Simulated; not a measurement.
# SbC: a trial structure relaxed, part 2 of 2

Where does this trial cell of SbC go when cell and atoms are let free?

DFT PBE, scalar-relativistic, plane waves, PAW.

### Step 4. Relaxation on the finer mesh

The end of the coarse run is made exact in the group found at a tolerance of 0.06 Å and reduced to its primitive cell.

input.yaml

```yaml
crystal:
  lattice:
    - [4.0432321982, 0.0, 0.0]
    - [-2.0216160991, 3.501541797, 0.0]
    - [0.0, 0.0, 4.1187782674]
  atoms:
    - { symbol: Sb, position: [0.0, 0.0, 0.5] }
    - { symbol: C, position: [0.0, 0.0, 0.0] }
basis:
  ecutwfc: 420
kpoints:
  mp_grid: { grid: [18, 18, 14] }
hamiltonian:
  xc: pbe
scf:
  occupations: { method: gaussian, width: 0.1 }
output:
  forces: true
  stress: true
  eigenvalues: true
relax:
  adjacent_minimum: "off"
  f_tol: 0.01
  max_steps: 80
  cell: { stress_tol: 0.05 }
```

Started as:

```console
$ dft run input.yaml --threads 1 --pin off --max-ram 2560MiB --backend cpu --events-out ev --progress --plain --runs-dir out
```

The program printed:

```text
Warning: RAYON_NUM_THREADS=1 ignored (pool sized by the plan → 1); use --threads N
Engine: dft, aarch64-unknown-linux-gnu
Pseudopotentials: kind: paw
Pseudopotential: Sb, paw, valence charge 15, recommended cutoff 420 eV (normal), Sb.paw
Pseudopotential: C, paw, valence charge 4, recommended cutoff 420 eV (normal), C.paw
Functional definition: PBE
  parameter kappa = 0.804
  parameter beta = 0.06672455060314922
  exchange = pbe_x(kappa = kappa, mu = beta*pi^2/3)
  correlation = pbe_c(beta = beta)
Crystal: 2 atoms, lattice volume = 58.312 Å³
Basis set: ecut = 420 eV, 1153 PW (Γ), exchange–correlation on 60×60×60 points (8 copies of the dense FFT grid, shifted against one another)
Bands: 14, of which v1, the nominal top of the filled ones, is band 10 counted from 1 (9 counted from 0)
Symmetry: 24 space group operations
Space group: P6/mmm (ITA 191), of the structure as read, at distance tolerance 3.9e-5 Å
k-points: 296 of 4536
Non-local potential: Sb, projectors of the file, l = 0: 2, l = 1: 2, l = 2: 2, l = 3: 2
Non-local potential: C, projectors of the file, l = 0: 2, l = 1: 2, l = 2: 1
PAW form: soft (Blöchl's): semilocal exchange-correlation on the pseudo side does not see the compensation charge
PAW one-centre angular grid: Sb, 590 points (default); XC on 64 Gauss nodes
PAW one-centre angular grid: C, 110 points (default); XC on 64 Gauss nodes
Initial density: superposition of atomic densities (neutral atoms: chi_scale 0, normalization atom), corrected by the library's trained network
Initial wavefunctions: pseudopotential atomic-orbital guess
Functional: x = pbe(κ = 0.804, μ = 0.2195149727645171), c = pbe(β = 0.06672455060314922)
SCF iter   1: F=—  HF=-6730.349449 eV  |F-HF|=—  |Δ(HF+E_count)|=         —  Δρ=3.28e-3  dr2=4.27e-3  ethr=1.77e-3  ⟨swp⟩=5.9  Hψ=25672  notcnv=0
preconditioner: auto → LDOS  [metal: Δε(μ)=0.008 eV  Ē_g=9.515 eV  σ=0.100 eV  W_gap=0.05  n_scr=8 (ndim 8)  ℏωp=14.6 eV  f_vac=0.073  D(μ)=1.81/eV (n_scr^D=20)  β→1.0]
SCF iter   2: F=—  HF=-6730.353157 eV  |F-HF|=—  |Δ(HF+E_count)|=   3.71e-3  Δρ=9.76e-4  dr2=5.70e-4  ethr=2.25e-5  ⟨swp⟩=2.7  Hψ=10179  notcnv=0  defer=61
SCF iter   3: F=—  HF=-6730.353397 eV  |F-HF|=—  |Δ(HF+E_count)|=   2.41e-4  Δρ=2.61e-4  dr2=3.12e-5  ethr=3.00e-6  ⟨swp⟩=2.7  Hψ=6991  notcnv=0  defer=61
SCF iter   4: F=—  HF=-6730.353417 eV  |F-HF|=—  |Δ(HF+E_count)|=   1.99e-5  Δρ=8.68e-5  dr2=4.33e-6  ethr=1.64e-7  ⟨swp⟩=2.0  Hψ=6823  notcnv=0  defer=61
SCF iter   5: F=—  HF=-6730.353417 eV  |F-HF|=—  |Δ(HF+E_count)|=   4.99e-7  Δρ=1.80e-5  dr2=1.90e-7  ethr=2.28e-8  ⟨swp⟩=2.0  Hψ=6604  notcnv=0  defer=61
SCF iter   6: F=-6730.353417 eV  HF=-6730.353417 eV  |F-HF|=6.23e-9  |Δ(HF+E_count)|=   1.78e-8  Δρ=4.02e-6  dr2=1.40e-8  ethr=5.26e-10  ⟨swp⟩=7.4  Hψ=18867  notcnv=0
SCF 1 converged in 6 iterations: F = -6730.353417 eV  dr2 = 1.40e-8
relax step   1: F+E_penalty+E_count = -6730.35341683 eV  Δ(F+E_penalty+E_count) = +0.000e0 eV  max|allowed force component| = 4.134e-32 eV/Å  Δτ_max = 0.0000 Å  P = -1.396 GPa  Ω = 58.312 Å³  (6 SCF iters, dr2 threshold 1.00e-7 eV, accepted)
Crystal: 2 atoms, lattice volume = 56.191 Å³
Basis set: ecut = 420 eV, 1105 PW (Γ), exchange–correlation on 60×60×60 points (8 copies of the dense FFT grid, shifted against one another)
Initial density: handed on by an earlier stage of this run
Initial wavefunctions: those handed on with the density
iter 1 solved again at ethr=9.99e-5 eV; its pass at ethr=3.10e-3 eV (dr2=1.90e-2 eV) is discarded
SCF iter   1: F=—  HF=-6730.370124 eV  |F-HF|=—  |Δ(HF+E_count)|=         —  Δρ=4.14e-3  dr2=1.94e-2  ethr=9.99e-5  ⟨swp⟩=1.0  Hψ=30156  notcnv=0
preconditioner: auto → LDOS  [metal: Δε(μ)=0.015 eV  Ē_g=9.642 eV  σ=0.100 eV  W_gap=0.08  n_scr=8 (ndim 8)  ℏωp=14.9 eV  f_vac=0.032  D(μ)=1.78/eV (n_scr^D=20)  β→1.0]
SCF iter   2: F=—  HF=-6730.367074 eV  |F-HF|=—  |Δ(HF+E_count)|=   3.05e-3  Δρ=6.99e-4  dr2=1.73e-4  ethr=9.99e-5  ⟨swp⟩=1.0  Hψ=4156  notcnv=0
SCF iter   3: F=—  HF=-6730.367138 eV  |F-HF|=—  |Δ(HF+E_count)|=   6.42e-5  Δρ=1.68e-4  dr2=1.60e-5  ethr=9.12e-7  ⟨swp⟩=3.0  Hψ=7578  notcnv=0
SCF iter   4: F=—  HF=-6730.367140 eV  |F-HF|=—  |Δ(HF+E_count)|=   1.61e-6  Δρ=1.03e-4  dr2=6.66e-6  ethr=8.40e-8  ⟨swp⟩=2.0  Hψ=6960  notcnv=0
SCF iter   5: F=—  HF=-6730.367138 eV  |F-HF|=—  |Δ(HF+E_count)|=   1.87e-6  Δρ=1.97e-5  dr2=2.83e-7  ethr=3.51e-8  ⟨swp⟩=2.4  Hψ=6715  notcnv=0
SCF iter   6: F=-6730.367138 eV  HF=-6730.367138 eV  |F-HF|=8.26e-10  |Δ(HF+E_count)|=   5.02e-9  Δρ=2.13e-6  dr2=2.73e-9  ethr=1.05e-9  ⟨swp⟩=6.4  Hψ=19155  notcnv=0
SCF 2 converged in 6 iterations: F = -6730.367138 eV  dr2 = 2.73e-9
relax step   2: F+E_penalty+E_count = -6730.36713770 eV  Δ(F+E_penalty+E_count) = -1.372e-2 eV  max|allowed force component| = 3.711e-32 eV/Å  Δτ_max = 0.0000 Å  P = -0.964 GPa  Ω = 56.191 Å³  energy of the carried Pulay correction = +1.389e-3 eV  (6 SCF iters, dr2 threshold 2.00e-7 eV, accepted)
Crystal: 2 atoms, lattice volume = 49.936 Å³
Basis set: ecut = 420 eV, 985 PW (Γ), exchange–correlation on 60×60×60 points (8 copies of the dense FFT grid, shifted against one another)
iter 1 solved again at ethr=4.45e-4 eV; its pass at ethr=3.10e-3 eV (dr2=8.45e-2 eV) is discarded
SCF iter   1: F=—  HF=-6730.393831 eV  |F-HF|=—  |Δ(HF+E_count)|=         —  Δρ=9.33e-3  dr2=8.61e-2  ethr=4.45e-4  ⟨swp⟩=1.0  Hψ=30990  notcnv=0
preconditioner: auto → none  [metal: Δε(μ)=0.004 eV  Ē_g=10.028 eV  σ=0.100 eV  W_gap=0.02  n_scr=8 (ndim 8)  ℏωp=15.8 eV  f_vac=0.003  D(μ)=1.57/eV (n_scr^D=8)]
SCF iter   2: F=—  HF=-6730.379989 eV  |F-HF|=—  |Δ(HF+E_count)|=   1.38e-2  Δρ=2.79e-3  dr2=5.38e-3  ethr=4.45e-4  ⟨swp⟩=1.5  Hψ=4362  notcnv=0
SCF iter   3: F=—  HF=-6730.379324 eV  |F-HF|=—  |Δ(HF+E_count)|=   6.65e-4  Δρ=7.68e-4  dr2=2.70e-4  ethr=2.83e-5  ⟨swp⟩=1.9  Hψ=4640  notcnv=0
SCF iter   4: F=—  HF=-6730.379375 eV  |F-HF|=—  |Δ(HF+E_count)|=   5.11e-5  Δρ=8.44e-5  dr2=2.20e-6  ethr=1.42e-6  ⟨swp⟩=2.0  Hψ=5461  notcnv=0
SCF iter   5: F=—  HF=-6730.379387 eV  |F-HF|=—  |Δ(HF+E_count)|=   1.15e-5  Δρ=2.31e-5  dr2=1.63e-7  ethr=1.16e-8  ⟨swp⟩=2.0  Hψ=7003  notcnv=0
SCF iter   6: F=-6730.379387 eV  HF=-6730.379387 eV  |F-HF|=1.02e-8  |Δ(HF+E_count)|=   1.81e-7  Δρ=4.63e-6  dr2=5.27e-9  ethr=8.58e-10  ⟨swp⟩=4.2  Hψ=21737  notcnv=0
SCF 3 converged in 6 iterations: F = -6730.379387 eV  dr2 = 5.27e-9
relax step   3: F+E_penalty+E_count = -6730.37938711 eV  Δ(F+E_penalty+E_count) = -1.225e-2 eV  max|allowed force component| = 1.602e-32 eV/Å  Δτ_max = 0.0000 Å  P = +1.364 GPa  Ω = 49.936 Å³  energy of the carried Pulay correction = +5.846e-3 eV  (6 SCF iters, dr2 threshold 2.00e-7 eV, accepted)
[... from here on, the SCF cycles and remarks between the steps are left out ...]
relax step   4: F+E_penalty+E_count = -6730.38430077 eV  Δ(F+E_penalty+E_count) = -4.914e-3 eV  max|allowed force component| = 8.217e-33 eV/Å  Δτ_max = 0.0000 Å  P = +0.137 GPa  Ω = 51.283 Å³  energy of the carried Pulay correction = +4.882e-3 eV  (5 SCF iters, dr2 threshold 2.00e-7 eV, accepted)
relax step   5: F+E_penalty+E_count = -6730.38854920 eV  Δ(F+E_penalty+E_count) = -4.248e-3 eV  max|allowed force component| = 7.961e-33 eV/Å  Δτ_max = 0.0000 Å  P = +0.061 GPa  Ω = 49.955 Å³  energy of the carried Pulay correction = +5.921e-3 eV  (6 SCF iters, dr2 threshold 2.00e-7 eV, accepted)
relax step   6: F+E_penalty+E_count = -6730.39161830 eV  Δ(F+E_penalty+E_count) = -3.069e-3 eV  max|allowed force component| = 2.696e-32 eV/Å  Δτ_max = 0.0000 Å  P = +0.222 GPa  Ω = 47.735 Å³  energy of the carried Pulay correction = +7.704e-3 eV  (6 SCF iters, dr2 threshold 2.00e-7 eV, accepted)
relax step   7: F+E_penalty+E_count = -6730.39148769 eV  Δ(F+E_penalty+E_count) = +1.306e-4 eV  max|allowed force component| = 6.677e-33 eV/Å  Δτ_max = 0.0000 Å  P = -0.005 GPa  Ω = 48.272 Å³  energy of the carried Pulay correction = +7.282e-3 eV  (6 SCF iters, dr2 threshold 2.00e-7 eV, accepted)
relax step   8: F+E_penalty+E_count = -6730.39138280 eV  Δ(F+E_penalty+E_count) = +1.049e-4 eV  max|allowed force component| = 6.189e-32 eV/Å  Δτ_max = 0.0000 Å  P = -0.006 GPa  Ω = 48.423 Å³  energy of the carried Pulay correction = +7.159e-3 eV  (6 SCF iters, dr2 threshold 8.54e-9 eV, accepted)
relax step   9: F+E_penalty+E_count = -6730.38780579 eV  Δ(F+E_penalty+E_count) = +3.577e-3 eV  max|allowed force component| = 2.051e-32 eV/Å  Δτ_max = 0.0000 Å  P = -0.086 GPa  Ω = 48.423 Å³  stress off target by 1.04e-1 GPa  SCF on the basis re-selected at this cell (its energy is not comparable with the rows above)  (6 SCF iters)
relax step  10: F+E_penalty+E_count = -6730.38851137 eV  Δ(F+E_penalty+E_count) = -7.056e-4 eV  max|allowed force component| = 1.432e-32 eV/Å  Δτ_max = 0.0000 Å  P = -0.001 GPa  Ω = 47.836 Å³  energy of the carried Pulay correction = +5.138e-4 eV  (6 SCF iters, dr2 threshold 2.72e-8 eV, accepted)
iter 1 solved again at ethr=4.44e-7 eV; its pass at ethr=3.10e-3 eV (dr2=8.44e-5 eV) is discarded
SCF iter   1: F=—  HF=-6730.388025 eV  |F-HF|=—  |Δ(HF+E_count)|=         —  Δρ=3.31e-5  dr2=1.31e-7  ethr=4.44e-7  ⟨swp⟩=2.7  Hψ=34924  notcnv=0
eigensolver tolerance schedule: the retry pair's looser diagonalisation over-reported the residual by 642.97 of it (diagonalisation noise at 0.10 of the residual, at the tolerance the schedule requests for it); recorded, not acted on — ethr = c·dr2/N_el stays at c = 1.0e-1
preconditioner: auto → none  [metal: Δε(μ)=0.007 eV  Ē_g=9.940 eV  σ=0.100 eV  W_gap=0.04  n_scr=8 (ndim 8)  ℏωp=16.1 eV  f_vac=0.000  D(μ)=1.52/eV (n_scr^D=8)]
SCF iter   2: F=—  HF=-6730.388026 eV  |F-HF|=—  |Δ(HF+E_count)|=   1.36e-6  Δρ=1.62e-5  dr2=1.66e-8  ethr=6.90e-10  ⟨swp⟩=2.2  Hψ=7001  notcnv=0
SCF iter   3: F=—  HF=-6730.388026 eV  |F-HF|=—  |Δ(HF+E_count)|=   1.15e-7  Δρ=3.03e-6  dr2=9.54e-10  ethr=8.74e-11  ⟨swp⟩=2.0  Hψ=5504  notcnv=0
SCF iter   4: F=—  HF=-6730.388026 eV  |F-HF|=—  |Δ(HF+E_count)|=   4.39e-9  Δρ=5.13e-7  dr2=2.94e-11  ethr=5.02e-12  ⟨swp⟩=2.1  Hψ=5932  notcnv=0
iter 5 did not close the SCF: its close was put off for the readings that it lacked (scf_convergence_deferred on its scf_iter line)
SCF iter   5: F=-6730.388026 eV  HF=-6730.388026 eV  |F-HF|=9.09e-13  |Δ(HF+E_count)|=  1.32e-10  Δρ=6.66e-8  dr2=2.27e-12  ethr=1.00e-12  ⟨swp⟩=1.9  Hψ=4683  notcnv=0
SCF iter   6: F=-6730.388026 eV  HF=-6730.388026 eV  |F-HF|=1.82e-12  |Δ(HF+E_count)|=  1.82e-12  Δρ=1.34e-8  dr2=6.51e-14  ethr=1.00e-12  ⟨swp⟩=4.8  Hψ=18152  notcnv=0
SCF 11 converged in 6 iterations: F = -6730.388026 eV  dr2 = 6.51e-14
relax step  11: F+E_penalty+E_count = -6730.38802618 eV  Δ(F+E_penalty+E_count) = +4.852e-4 eV  max|allowed force component| = 1.425e-32 eV/Å  Δτ_max = 0.0000 Å  P = -0.008 GPa  Ω = 47.836 Å³  stress off target by 1.12e-2 GPa  SCF on the basis re-selected at this cell (its energy is not comparable with the rows above)  (6 SCF iters)
basis re-selected at this cell: Δ(F+E_penalty+E_count) = +4.852e-4 eV, ΔP = -0.007 GPa vs the last step (what re-selecting the basis moved, of the pressure what is left beyond the Pulay correction that the steps carried, after the strain that the cell walked since its last selection, with what the two solves' SCF thresholds leave and, on support functions, any second-order correction that the steps lacked; it is no measure of the basis error at this ecutwfc). This SCF's stress stands 1.12e-2 GPa from its target on what of the cell is left free (relax.cell.stress_tol is 5.00e-2 GPa) and its largest allowed force component is 1.43e-32 eV/Å (relax.f_tol is 1.00e-2 eV/Å): within both
SCF converged after 6 iterations
Free energy (F): -6730.388026 eV
Harris-Foulkes:  -6730.388026 eV  (|F-HF|=1.82e-12)
Internal energy: -6730.380419 eV  (E = F + TS)
E sigma→0 (E₀):  -6730.384222 eV
Entropy (-TS):   -0.007608 eV (-3.804 meV/atom)
Fermi energy:    5.955057 eV
--- Per-component energies (eV) ---
  E_band       = -222.170352
  E_kinetic    = 286.603644
  E_local      = -1934.485647  (includes V_loc(G=0)·N_el)
  E_nonlocal   = 391.779043
  E_hartree    = 843.246595
  E_xc         = -182.801932
  E_vxc        = -150.805549  (∫ρ·V_xc dr)
  E_paw        = -4674.707971  (= ΣΔE_a)
  E_vpaw       = -501.755033  (= ΣTr[D̂ρ^β])
  E_aug_tail   = 0.000002  (compensation charges beyond the density's cutoff)
  E_ewald      = -1460.014152
  E_smearing   = -0.007608  (= −TS)
  E_closure    = -0.000000  (closes the sum)
  Σ components = -6730.388026   (vs F -6730.388026, Δ=0.00e0)
--- Forces (eV/Å), atoms counted from 1 ---
  atom   1  Sb    -0.00000000    -0.00000000     0.00000000
  atom   2  C     -0.00000000     0.00000000     0.00000000
  max |Σ_I F_I| component: 2.90e-32 eV/Å
--- Stress (GPa, compression-positive) ---
       -0.011250      -0.000000      -0.000000
       -0.000000      -0.011250       0.000000
       -0.000000       0.000000      -0.000861
  P = ⅓ Tr σ = -0.0078 GPa (-0.078 kbar)
--- Band table (eV; the first three rows and the last of 296) ---
  k-point 0: bands = ["-23.0509", "-22.9737", "-22.9737", "-22.8999", "-22.8999", "-6.6980", "0.7806", "1.8153", "5.5262", "5.5262", "11.9120", "11.9120", "12.1487", "14.4831"]
  k-point 1: bands = ["-23.0504", "-22.9737", "-22.9737", "-22.9001", "-22.9001", "-6.6587", "0.0978", "2.5511", "5.5682", "5.5682", "11.7842", "11.7842", "12.1906", "14.3619"]
  k-point 2: bands = ["-23.0489", "-22.9737", "-22.9737", "-22.9008", "-22.9008", "-6.5404", "-0.8676", "3.6686", "5.6919", "5.6919", "11.4350", "11.4350", "12.3062", "14.0537"]
  k-point 295: bands = ["-23.0253", "-22.9590", "-22.9590", "-22.9120", "-22.9120", "-4.1362", "-3.1720", "4.4041", "4.4041", "5.1428", "5.1428", "10.0523", "14.6217", "15.7418"]
--- Relaxed structure (9 steps of the walk, 9 accepted, 2 SCFs on fresh bases) ---
  F+E_penalty+E_count = -6730.38802618 eV   max|allowed force component| = 1.425e-32 eV/Å   (the final SCF, on the basis selected at the relaxed cell)
  cell:  # Å, volume = 47.8361 Å³
    - [3.667739022374164, 7.028323498787911e-33, 1.6734103568542644e-33]
    - [-1.833869511187082, 3.176355167827528, -3.8220898912101905e-33]
    - [1.7046773156786795e-33, -3.51163527029808e-33, 4.10608823650958]
  atoms:
    - { symbol: Sb, position: [-2.565854121688508e-49, -1.7105694144590052e-49, 0.5] }
    - { symbol: C, position: [2.9826266878149804e-49, 2.1576252267757873e-49, -2.926047721682624e-98] }
```

Run time: 4.4 min. Hardware: 1 thread of Arm Neoverse N1, shared host; peak memory 0.51 GiB.

Relaxation path:

```
step  E - E(step 1) (eV/cell)  largest force component (eV/Å)  pressure (GPa)  volume (Å³)
   1                   0.0000                          0.0000           -1.40        58.31
   2                  -0.0137                          0.0000           -0.96        56.19
   3                  -0.0260                          0.0000            1.36        49.94
   4                  -0.0309                          0.0000            0.14        51.28
   5                  -0.0351                          0.0000            0.06        49.95
   6                  -0.0382                          0.0000            0.22        47.74
   7                  -0.0381                          0.0000            0.00        48.27
   8                  -0.0380                          0.0000           -0.01        48.42
   9                  -0.0344                          0.0000           -0.09        48.42
  10                  -0.0351                          0.0000            0.00        47.84
  11                  -0.0346                          0.0000           -0.01        47.84
```

Step 1 is the start. Steps 9, 11 each repeat the geometry before them on a plane-wave basis chosen anew, so the energy can jump there without any move.

|  | before | after | change |
| --- | --- | --- | --- |
| a (Å) | 4.043 | 3.668 | -9.3 % |
| b (Å) | 4.043 | 3.668 | -9.3 % |
| c (Å) | 4.119 | 4.106 | -0.3 % |
| volume (Å³/atom) | 29.16 | 23.92 | -18.0 % |
| shortest distance (Å) | 2.059 | 2.053 | -0.3 % |
| space group (0.01 Å) | P6/mmm | P6/mmm | same |

The run keeps the 24 symmetry operations of the start, so it could not have lowered the symmetry.

### Step 5. The same system, input altered

input.yaml

```yaml
crystal:
  lattice:
    - [3.6677390224, 0.0, 0.0]
    - [-1.8338695112, 3.1763551678, 0.0]
    - [0.0, 0.0, 4.1060882365]
  atoms:
    - { symbol: Sb, position: [0.0, 0.0, 0.5] }
    - { symbol: C, position: [0.0, 0.0, 0.0] }
basis:
  ecutwfc: 420
kpoints:
  mp_grid: { grid: [18, 18, 14] }
hamiltonian:
  xc: pbe
  hubbard: { sites: [{ species: C, l: p, u_eff: -5.0 }] }
scf:
  occupations: { method: gaussian, width: 0.1 }
  max_iter: 80
output:
  forces: true
  eigenvalues: true
  stress: true
```

Started as:

```console
$ dft run input.yaml --threads 1 --pin off --max-ram 2560MiB --backend cpu --events-out ev --progress --plain --runs-dir out
```

The program printed, cut to the lines that bear on the results:

```text
Warning: RAYON_NUM_THREADS=1 ignored (pool sized by the plan → 1); use --threads N
Sb: projections on atomic orbitals take those of the free atom [Kr] 4d10 5s2 5p3, of charge +0.00 (hamiltonian.pseudopotentials.projection_atoms); the dataset's partial waves leave at most 3.6e-6 of an orbital's norm unspanned inside its sphere
[...]
  atom   2  C     -0.00000000     0.00000000     0.00000000
[...]
--- Stress (GPa, compression-positive) ---
       -0.057956       0.000000       0.000000
        0.000000      -0.057956       0.000000
        0.000000       0.000000       1.085241
  P = ⅓ Tr σ = 0.3231 GPa (3.231 kbar)
--- Band table (eV; the first three rows and the last of 296) ---
  k-point 0: bands = ["-23.0197", "-22.9374", "-22.9374", "-22.8676", "-22.8676", "-6.7008", "0.7727", "1.8100", "5.5660", "5.5660", "11.9423", "11.9423", "12.1463", "14.4792"]
[...]
Occupation matrices written to <dir>
```

Wall time 29 s (1 thread of Arm Neoverse N1, shared host); peak memory 0.53 GiB.

### Step 6. Can this result be trusted?

This run ends as converged. Convergence says nothing about whether the input makes sense.

In the input, hamiltonian.hubbard.sites is [{species: C, l: p, u_eff: -5.0}]. The U is negative: it rewards fractional occupations of the shell, where a positive U penalises them, and shifts its filled levels up and its empty ones down.

To undo it: delete hamiltonian.hubbard.sites.

```
    run     ending                                                   energy change  pressure (GPa)  gap (eV)  force (eV/Å)  cycles     time
 step 4  converged                                                               0             0.0      0.00          0.00       -  4.4 min
altered  converged  -1.87 eV/atom (Hubbard term changed: no physical gain or loss)             0.3      0.00          0.00       9     29 s
```

Changing the Hubbard U moves the energy by -1.87 eV/atom, and the pressure goes from 0.0 to 0.3 GPa. The U term adds an energy of its own, so the shift says nothing about which run is better.

### Step 7. Relaxation repeated from the relaxed cell

input.yaml: that of step 4 with these lines changed.

```diff
@@ -2,5 +2,5 @@
   lattice:
-    - [4.0432321982, 0.0, 0.0]
-    - [-2.0216160991, 3.501541797, 0.0]
-    - [0.0, 0.0, 4.1187782674]
+    - [3.6677390224, 0.0, 0.0]
+    - [-1.8338695112, 3.1763551678, 0.0]
+    - [0.0, 0.0, 4.1060882365]
   atoms:
```

Started as:

```console
$ dft run input.yaml --threads 1 --pin off --max-ram 2560MiB --backend cpu --events-out ev --progress --plain --runs-dir out
```

The program printed, cut to the lines that bear on the results:

```text
Warning: RAYON_NUM_THREADS=1 ignored (pool sized by the plan → 1); use --threads N
[...]
Pseudopotentials: kind: paw
Pseudopotential: Sb, paw, valence charge 15, recommended cutoff 420 eV (normal), Sb.paw
Pseudopotential: C, paw, valence charge 4, recommended cutoff 420 eV (normal), C.paw
Functional definition: PBE
[...]
Crystal: 2 atoms, lattice volume = 47.836 Å³
[...]
--- Relaxed structure (1 steps of the walk, 1 accepted, 1 SCFs on fresh bases) ---
  F+E_penalty+E_count = -6730.38802618 eV   max|allowed force component| = 8.346e-33 eV/Å   (the final SCF, on the basis selected at the relaxed cell)
  cell:  # Å, volume = 47.8361 Å³
    - [3.667739022371189, 0.0, 0.0]
    - [-1.8338695111855945, 3.1763551678249513, 0.0]
    - [0.0, 0.0, 4.1060882365]
  atoms:
    - { symbol: Sb, position: [0.0, 0.0, 0.5] }
    - { symbol: C, position: [0.0, 0.0, 0.0] }
```

Wall time 51 s (1 thread of Arm Neoverse N1, shared host); peak memory 0.46 GiB.

Relaxation path:

```csv
step,energy from step 1 (eV/cell),largest force component (eV/Å),pressure (GPa),volume (Å³)
1,0.0000,0.0000,-0.01,47.84
2,0.0000,0.0000,-0.01,47.84
```

Step 1 is the start. Step 2 repeats the geometry before it on a plane-wave basis chosen anew for that cell, so its energy need not be comparable with the rows above.

|  | before | after | change |
| --- | --- | --- | --- |
| a (Å) | 3.668 | 3.668 | 0.0 % |
| b (Å) | 3.668 | 3.668 | 0.0 % |
| c (Å) | 4.106 | 4.106 | 0.0 % |
| volume (Å³/atom) | 23.92 | 23.92 | 0.0 % |
| shortest distance (Å) | 2.053 | 2.053 | 0.0 % |
| space group (0.01 Å) | P6/mmm | P6/mmm | same |

The run keeps the 24 symmetry operations of the start, so it could not have lowered the symmetry.

### Step 8. What came out

The summary covers parts 1 to 2. Changes of volume or cell count from the first structure of part 1.

| quantity | value |
| --- | --- |
| symmetry at the end (tolerance 0.05 Å) | space group P6/mmm (No. 191) |
| conventional cell | a = 3.668 Å, b = 3.668 Å, c = 4.106 Å, α = 90.00°, β = 90.00°, γ = 120.00° |
| volume | 23.92 Å³/atom |
| energy over the elements | +2.52 eV/atom |
| gap on the mesh | none (metal) |

**Reading.** The space group P6/mmm (No. 191) is kept, and the volume per atom shrinks by 4.3 % from the first guess. The formation energy is positive, so the separate elements lie lower. No finished test with a distortion of lower symmetry is shown, so the end may be a saddle point. Spin-orbit coupling is left out for Sb.
